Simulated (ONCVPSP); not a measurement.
# Phosphorus: generating and testing an ONCV potential

Task: generate the file, and judge it by its errors in other configurations, its logarithmic derivatives, its ghosts and its cutoff.

The numbers are computed with ONCVPSP 4.0.1.1 (patched build) (LDA (Perdew-Wang 92), scalar-relativistic, spin-unpolarised reference atom).

## (1) The design

Typed settings, in words:

- element: phosphorus (P, Z = 15)
- type: optimised norm-conserving Vanderbilt (ONCV)
- frozen core: [He]
- valence charge: 13
- reference configuration: 2s2 2p6 3s2 3p1 (charge +2)
- partial waves: 2s+3s: rc 0.85 bohr, ncon 3, nbas 7, qcut 14.2 1/bohr, 2 projectors; 2p+3p: rc 0.80 bohr, ncon 4, nbas 8, qcut 16.1 1/bohr, 2 projectors; d scattering state at 0.17 Ha: rc 0.80 bohr, ncon 4, nbas 7, qcut 10.9 1/bohr, local
- local potential: the d channel
- core correction: Teter function, fcfact 2.25, rcfact 1.8

## (2) Generating the potential

P.dat reads:

```
# ATOM AND REFERENCE CONFIGURATION
# atsym  z   nc   nv     iexc    psfile
  P 15.00    1    4  -001012      upf
#
#   n    l    f
    1    0    2.00
    2    0    2.00
    2    1    6.00
    3    0    2.00
    3    1    1.00
#
# PSEUDOPOTENTIAL AND OPTIMIZATION
# lmax
    2
#
#   l,   rc,      ep,       ncon, nbas, qcut
    0    0.85    0.00    3    7   14.20
    1    0.80    0.00    4    8   16.10
    2    0.80    0.17    4    7   10.90
#
# LOCAL POTENTIAL
# lloc, lpopt,  rc(5),   dvloc0
    2    5    0.80    0.00
#
# VANDERBILT-KLEINMAN-BYLANDER PROJECTORs
# l, nproj, debl
    0    2    2.70
    1    2    1.30
    2    0    3.00
#
# MODEL CORE CHARGE
# icmod, fcfact, rcfact
    3    2.25    1.80
#
# LOG DERIVATIVE ANALYSIS
# epsh1, epsh2, depsh
   -9.00    5.00    0.04
#
# OUTPUT GRID
# rlmax, drl
    6.00    0.01
#
# TEST CONFIGURATIONS
# ncnf
    4
# nvcnf
#   n    l    f
    4
    2    0    2.00
    2    1    6.00
    3    0    2.00
    3    1    3.00
#
    4
    2    0    2.00
    2    1    6.00
    3    0    2.00
    3    1    2.00
#
    4
    2    0    2.00
    2    1    6.00
    3    0    2.00
    3    1    0.00
#
    4
    2    0    1.00
    2    1    6.00
    3    0    2.00
    3    1    3.00
#
```

Run with:

```sh
oncvpsp.x < P.dat > P.out
```

The output, P.out (without the consistency checks and plot data):

```text
ONCVPSP  (Optimized Norm-Conservinng Vanderbilt PSeudopotential)
scalar-relativistic version 4.0.1.1, modified

#   n    l    f        energy (Ha)
    1    0    2.00    -7.7184093E+01
    2    0    2.00    -7.2276144E+00
    2    1    6.00    -5.4429977E+00
    3    0    2.00    -1.2499286E+00
    3    1    1.00    -8.9633635E-01

Reference configufation results
  iterations    25
  all-electron total energy (Ha)   -3.39720632D+02

Begin loop to  construct optimized pseudo wave functions
and semi-local pseudopoentials for all angular momenta

Calculating optimized projector #   1

 for l=   0

    Fraction of norm inside rc  0.917854
    Optimizing pswf for qcut=  14.22 a_B^-1,  ecut= 101.07 Ha
    Residual kinetic energy error=  5.88D-07 Ha

    Energy error per electron        Cutoff
         Ha          eV             Ha
         0.01000     0.27211       27.28
         0.00100     0.02721       36.82
         0.00010     0.00272       70.90
         0.00001     0.00027       85.00

Calculating optimized projector #   2

 for l=   0

    Fraction of norm inside rc  0.057379
    Optimizing pswf for qcut=  14.22 a_B^-1,  ecut= 101.07 Ha
    Residual kinetic energy error=  7.12D-07 Ha

    Energy error per electron        Cutoff
         Ha          eV             Ha
         0.01000     0.27211       22.18
         0.00100     0.02721       31.50
         0.00010     0.00272       69.85
         0.00001     0.00027       86.05

Calculating optimized projector #   1

 for l=   1

    Fraction of norm inside rc  0.896445
    Optimizing pswf for qcut=  16.08 a_B^-1,  ecut= 129.34 Ha
    Residual kinetic energy error=  6.70D-05 Ha

    Energy error per electron        Cutoff
         Ha          eV             Ha
         0.01000     0.27211       95.69
         0.00100     0.02721      112.12
         0.00010     0.00272      126.11
         0.00001     0.00027      306.50

Calculating optimized projector #   2

 for l=   1

    Fraction of norm inside rc  0.042965
    Optimizing pswf for qcut=  16.08 a_B^-1,  ecut= 129.34 Ha
    Residual kinetic energy error=  3.53D-05 Ha

    Energy error per electron        Cutoff
         Ha          eV             Ha
         0.01000     0.27211       81.79
         0.00100     0.02721      104.46
         0.00010     0.00272      121.41
         0.00001     0.00027      175.99

   Wellstate for l =  2  n =  4
     eigenvalue =   0.1700
     asymptotic potential =   0.6700
     half-point radius =  4.5777

Calculating optimized projector #   1

 for l=   2

    Fraction of norm inside rc  0.019414
    Optimizing pswf for qcut=  10.88 a_B^-1,  ecut=  59.17 Ha
    Residual kinetic energy error=  2.26D-04 Ha

    Energy error per electron        Cutoff
         Ha          eV             Ha
         0.01000     0.27211       22.94
         0.00100     0.02721       45.03
         0.00010     0.00272       71.00
         0.00001     0.00027      234.70

Construct Vanderbilt / Kleinmman-Bylander projectors

B matrix Hermiticity error, ll=   0
   1   2    9.0335E-04

  Orthonormal projector coefficients  1.9747E+01  5.3857E+00

B matrix Hermiticity error, ll=   1
   1   2    5.6322E-04

  Orthonormal projector coefficients -1.4996E+01 -3.5229E+00

Model core correction analysis
  based on d2Exc/dn_idn_j

d2excae - all-electron derivatives

   -8.770825D-02   -8.145353D-02   -8.157314D-03   -5.663646D-03
   -8.145424D-02   -8.930458D-02   -8.353656D-03   -6.910814D-03
   -8.157191D-03   -8.353432D-03   -4.709322D-02   -4.311625D-02
   -5.663695D-03   -6.910875D-03   -4.311604D-02   -4.239897D-02

d2excps - pseudofunction derivatives with no core correction

   -8.994851D-02   -8.827736D-02   -8.849810D-03   -6.678056D-03
   -8.827742D-02   -9.210348D-02   -8.764168D-03   -7.035090D-03
   -8.849892D-03   -8.763988D-03   -4.719066D-02   -4.319588D-02
   -6.678204D-03   -7.035199D-03   -4.319568D-02   -4.240891D-02

rms 2nd derivative error    2.614634E-03

rmatch, rhocmatch    0.1761  147.4966

Teter function model core charge with specified parameters

d2excps - pseudofunction derivatives with core correction

   -8.251571D-02   -8.360951D-02   -8.009127D-03   -6.247166D-03
   -8.360912D-02   -8.828870D-02   -8.254878D-03   -6.694496D-03
   -8.008919D-03   -8.254625D-03   -4.709504D-02   -4.314847D-02
   -6.247204D-03   -6.694547D-03   -4.314826D-02   -4.237815D-02

rms 2nd derivative error    1.543673E-03

Pseudoatom total energy -122.814382

Diagnostic tests using Vanderbilt-Kleinman-Bylander pseudopotentials
  1 or more projectors used as specified by nproj input data

   l    rcore       rmatch      e in        delta e   norm test  slope test

   0   0.8543819   0.8803228  -7.2276144   0.0000130   1.0002133   1.0002090
   0   0.8543819   0.8803228  -1.2499286   0.0000334   1.0000915   1.0000731

   1   0.8047708   0.8292054  -5.4429977  -0.0000394   1.0002203   1.0002508
   1   0.8047708   0.8292054  -0.8963363   0.0000373   1.0001136   1.0001096

   2   0.8047708   0.8292054   0.1700000   0.0000770   1.0000039   1.0000039

 Testing for bound ghosts
   n   l    E NL Schr. Eq   E Basis Diag.   E Cutoff

   1   0       -7.227601       -7.227457    259.39
   2   0       -1.249895       -0.956490    259.39

   2   1       -5.443037       -5.442821    468.21
   3   1       -0.896299       -0.361452    468.21

 Testing for highly-localized positive-energy ghosts
       l    <radius>/rc     E Basis Diag.   E Cutoff

Test configuration 0

   n   l     f        eae           eps        diff
   1   0  2.0000  -77.18409326
   2   0  2.0000   -7.22761437   -7.22760136    1.30D-05
   2   1  6.0000   -5.44299769   -5.44303710   -3.94D-05
   3   0  2.0000   -1.24992856   -1.24989514    3.34D-05
   3   1  1.0000   -0.89633635   -0.89629904    3.73D-05

    Total energies and differences
      AE_ref= -3.39720632D+02  AE_tst= -3.39720632D+02  dif=  0.00D+00
      PS_ref= -1.22814382D+02  PS_tst= -1.22814382D+02  dif= -2.84D-14
      PSP excitation error=  2.84D-14

Test configuration 1

   n   l     f        eae           eps        diff
   1   0  2.0000  -76.29386425
   2   0  2.0000   -6.36303011   -6.36300340    2.67D-05
   2   1  6.0000   -4.57593588   -4.57822135   -2.29D-03
   3   0  2.0000   -0.51509877   -0.51500486    9.39D-05
   3   1  3.0000   -0.20567720   -0.20570216   -2.50D-05

    Total energies and differences
      AE_ref= -3.39720632D+02  AE_tst= -3.40788524D+02  dif= -1.07D+00
      PS_ref= -1.22814382D+02  PS_tst= -1.23882372D+02  dif= -1.07D+00
      PSP excitation error=  9.81D-05

Test configuration 2

   n   l     f        eae           eps        diff
   1   0  2.0000  -76.69251467
   2   0  2.0000   -6.75345393   -6.75339958    5.44D-05
   2   1  6.0000   -4.96718825   -4.96869096   -1.50D-03
   3   0  2.0000   -0.85702788   -0.85697023    5.77D-05
   3   1  2.0000   -0.52553780   -0.52556818   -3.04D-05

    Total energies and differences
      AE_ref= -3.39720632D+02  AE_tst= -3.40427834D+02  dif= -7.07D-01
      PS_ref= -1.22814382D+02  PS_tst= -1.23521628D+02  dif= -7.07D-01
      PSP excitation error=  4.45D-05

Test configuration 3

   n   l     f        eae           eps        diff
   1   0  2.0000  -77.75925623
   2   0  2.0000   -7.77448493   -7.77456494   -8.00D-05
   2   1  6.0000   -5.99247477   -5.99023181    2.24D-03
   3   0  2.0000   -1.68103356   -1.68098809    4.55D-05

    Total energies and differences
      AE_ref= -3.39720632D+02  AE_tst= -3.38622218D+02  dif=  1.10D+00
      PS_ref= -1.22814382D+02  PS_tst= -1.21716035D+02  dif=  1.10D+00
      PSP excitation error=  6.72D-05

Test configuration 4

   n   l     f        eae           eps        diff
   1   0  2.0000  -77.75393338
   2   0  1.0000   -7.45783092   -7.49064221   -3.28D-02
   2   1  6.0000   -5.70649621   -5.71745480   -1.10D-02
   3   0  2.0000   -0.97078606   -0.97263204   -1.85D-03
   3   1  3.0000   -0.61122690   -0.61135449   -1.28D-04

    Total energies and differences
      AE_ref= -3.39720632D+02  AE_tst= -3.33889253D+02  dif=  5.83D+00
      PS_ref= -1.22814382D+02  PS_tst= -1.16966947D+02  dif=  5.85D+00
      PSP excitation error= -1.61D-02
```

It took 4.2 s on 1 thread of Neoverse-N1, shared host.

All-electron and pseudo partial waves u(r) = r·R(r), from the program's wave files:

| r (bohr) | 2p AE | 2p PS |
| --- | --- | --- |
| 0.042 | 0.1405 | 0.0495 |
| 0.085 | 0.4224 | 0.1938 |
| 0.128 | 0.7155 | 0.4108 |
| 0.170 | 0.9603 | 0.6621 |
| 0.212 | 1.1467 | 0.9182 |
| 0.255 | 1.2762 | 1.1526 |
| 0.298 | 1.3506 | 1.3336 |
| 0.340 | 1.3797 | 1.4459 |
| 0.382 | 1.3743 | 1.4914 |
| 0.425 | 1.3423 | 1.4775 |
| 0.467 | 1.2924 | 1.4186 |
| 0.510 | 1.2283 | 1.3285 |
| 0.552 | 1.1575 | 1.2265 |
| 0.595 | 1.0806 | 1.1203 |
| 0.638 | 1.0018 | 1.0202 |
| 0.680 | 0.9253 | 0.9315 |
| 0.722 | 0.8505 | 0.8517 |
| 0.765 | 0.7770 | 0.7769 |
| 0.807 | 0.7087 | 0.7086 |
| 0.850 | 0.6430 | 0.6428 |
| 0.892 | 0.5830 | 0.5829 |
| 0.935 | 0.5261 | 0.5260 |
| 0.977 | 0.4749 | 0.4748 |
| 1.020 | 0.4268 | 0.4267 |
| 1.062 | 0.3838 | 0.3837 |
| 1.105 | 0.3438 | 0.3437 |

Densities times 4π (e/bohr³); a dash where the program caps the true core:

| r (bohr) | pseudo valence | true core | model core |
| --- | --- | --- | --- |
| 0.042 | 67.85 | – | 313.8 |
| 0.128 | 117.7 | 593.4 | 196.5 |
| 0.212 | 161.2 | 53.74 | 75.35 |
| 0.298 | 158.5 | 4.81 | 14.89 |
| 0.382 | 118.9 | 0.4684 | 1.14 |
| 0.467 | 73.2 | 0.04603 | 0.002223 |
| 0.552 | 40.34 | 0.004614 | 0.005366 |
| 0.638 | 21.42 | 0.0004546 | 1.56e-05 |
| 0.722 | 11.85 | 4.823e-05 | 0.000229 |
| 0.807 | 6.806 | 5.078e-06 | 6.31e-06 |
| 0.892 | 4.14 | 5.4e-07 | 1.994e-05 |
| 0.977 | 2.75 | 7.918e-08 | 0 |
| 1.062 | 2.019 | 0 | 0 |

## (3) The configuration tests of the same run

Energies count from the reference configuration 2s2 2p6 3s2 3p1; the error is all-electron less pseudo.

```tsv
valence configuration	charge	ΔE all-electron (eV)	error AE − PS (meV)
2s2 2p6 3s2 3p3	0	-29.059	+2.7
2s2 2p6 3s2 3p2	+1	-19.244	+1.2
2s2 2p6 3s2 3p0	+3	29.889	+1.8
2s1 2p6 3s2 3p3	+1	158.679	-438
```

## (4) Scattering by logarithmic derivatives

Taken from the files of the generation run. The phase is arctan(r·R′/R) of the radial function R, unwrapped, with energies in Ha. A pole is an energy at which the radial function vanishes at the test radius. The pseudo phase is shifted by a multiple of π to meet the all-electron one at the reference energy. Levels narrower than the energy grid can be missing from the poles. The last column is the largest difference on the grid between −0.5 and +0.5 Ha.

| channel | radius (bohr) | reference (Ha) | poles AE | poles PS | window around the reference with phases within 0.05 rad (Ha) | largest difference near zero (rad) |
| --- | --- | --- | --- | --- | --- | --- |
| s | 0.86 | -1.25 | -5.67 | -5.67 | the whole range | 0.000 |
| p | 0.81 | -0.90 | -3.84 | -3.84 | the whole range | 0.000 |
| d | 0.81 | 0.17 | none | none | the whole range | 0.000 |

Phases (rad) along the scan:

| E (Ha) | s AE | s PS | d AE | d PS |
| --- | --- | --- | --- | --- |
| -8.96 | -0.134 | -0.133 | 1.174 | 1.175 |
| -8.24 | -0.773 | -0.773 | 1.152 | 1.154 |
| -7.52 | -1.171 | -1.171 | 1.128 | 1.129 |
| -6.80 | -1.386 | -1.386 | 1.099 | 1.101 |
| -6.08 | -1.516 | -1.516 | 1.066 | 1.067 |
| -5.36 | -1.606 | -1.606 | 1.026 | 1.027 |
| -4.64 | -1.675 | -1.675 | 0.978 | 0.979 |
| -3.92 | -1.734 | -1.734 | 0.919 | 0.920 |
| -3.20 | -1.788 | -1.788 | 0.845 | 0.847 |
| -2.48 | -1.842 | -1.842 | 0.752 | 0.753 |
| -1.76 | -1.899 | -1.899 | 0.631 | 0.632 |
| -1.04 | -1.962 | -1.962 | 0.474 | 0.474 |
| -0.32 | -2.038 | -2.038 | 0.273 | 0.273 |
| 0.40 | -2.132 | -2.132 | 0.029 | 0.029 |
| 1.12 | -2.253 | -2.253 | -0.238 | -0.238 |
| 1.84 | -2.417 | -2.416 | -0.495 | -0.494 |
| 2.56 | -2.640 | -2.638 | -0.715 | -0.712 |
| 3.28 | -2.932 | -2.928 | -0.890 | -0.886 |
| 4.00 | -3.266 | -3.261 | -1.025 | -1.020 |
| 4.72 | -3.583 | -3.577 | -1.130 | -1.125 |

## (5) Convergence and ghost test

Read off the output, the cutoffs (Ha) at which the residual kinetic energy of the hardest occupied pseudo-wave falls to 1 and 0.1 mHa per electron: 112 Ha and 126 Ha.

The program's own ghost test: no bound ghost flagged; no localised positive-energy state flagged.

Cutoff (Ha) at which the first wave of each channel reaches a given error (Ha per electron):

| error | s | p | d |
| --- | --- | --- | --- |
| 1.0e-02 | 27.3 | 95.7 | 22.9 |
| 3.2e-03 | 31.2 | 104.5 | 33.8 |
| 1.0e-03 | 36.8 | 112.1 | 45.0 |
| 3.2e-04 | 61.3 | 119.0 | 55.6 |
| 1.0e-04 | 70.9 | 126.1 | 71.0 |
| 3.2e-05 | 78.6 | 190.5 | 189.4 |
| 1.0e-05 | 85.0 | 306.5 | 234.7 |

## (6) Summary of results

| quantity | value |
| --- | --- |
| cutoffs for 1 and 0.1 mHa per electron, occupied waves | 112 Ha and 126 Ha |
| bound ghosts | none found |
| GHOST(+) flags | none at low energy |
| largest test error (AE − PS) | -438 meV, for 2s1 2p6 3s2 3p3 |
| largest phase difference near zero energy, channels read | 0.000 rad |
| rms error of d²Exc/dn², without and with the model core | 2.61 and 1.54 mHa |

**Reading.** The worst unpolarised test, 2s1 2p6 3s2 3p3, is off by 438 meV on 158.7 eV; by total energies transferability rates as fair for so large an energy. That test lies far up in energy; among those under 40 eV, nearer to bonding, the largest error is 2.7 meV. The potential is very hard: the looser tolerance needs 112 Ha. No bound ghost shows below the valence levels. Near zero energy the phases of the channels with partial waves agree within 0.001 rad. These are tests on the free atom; a crystal test is still owed.
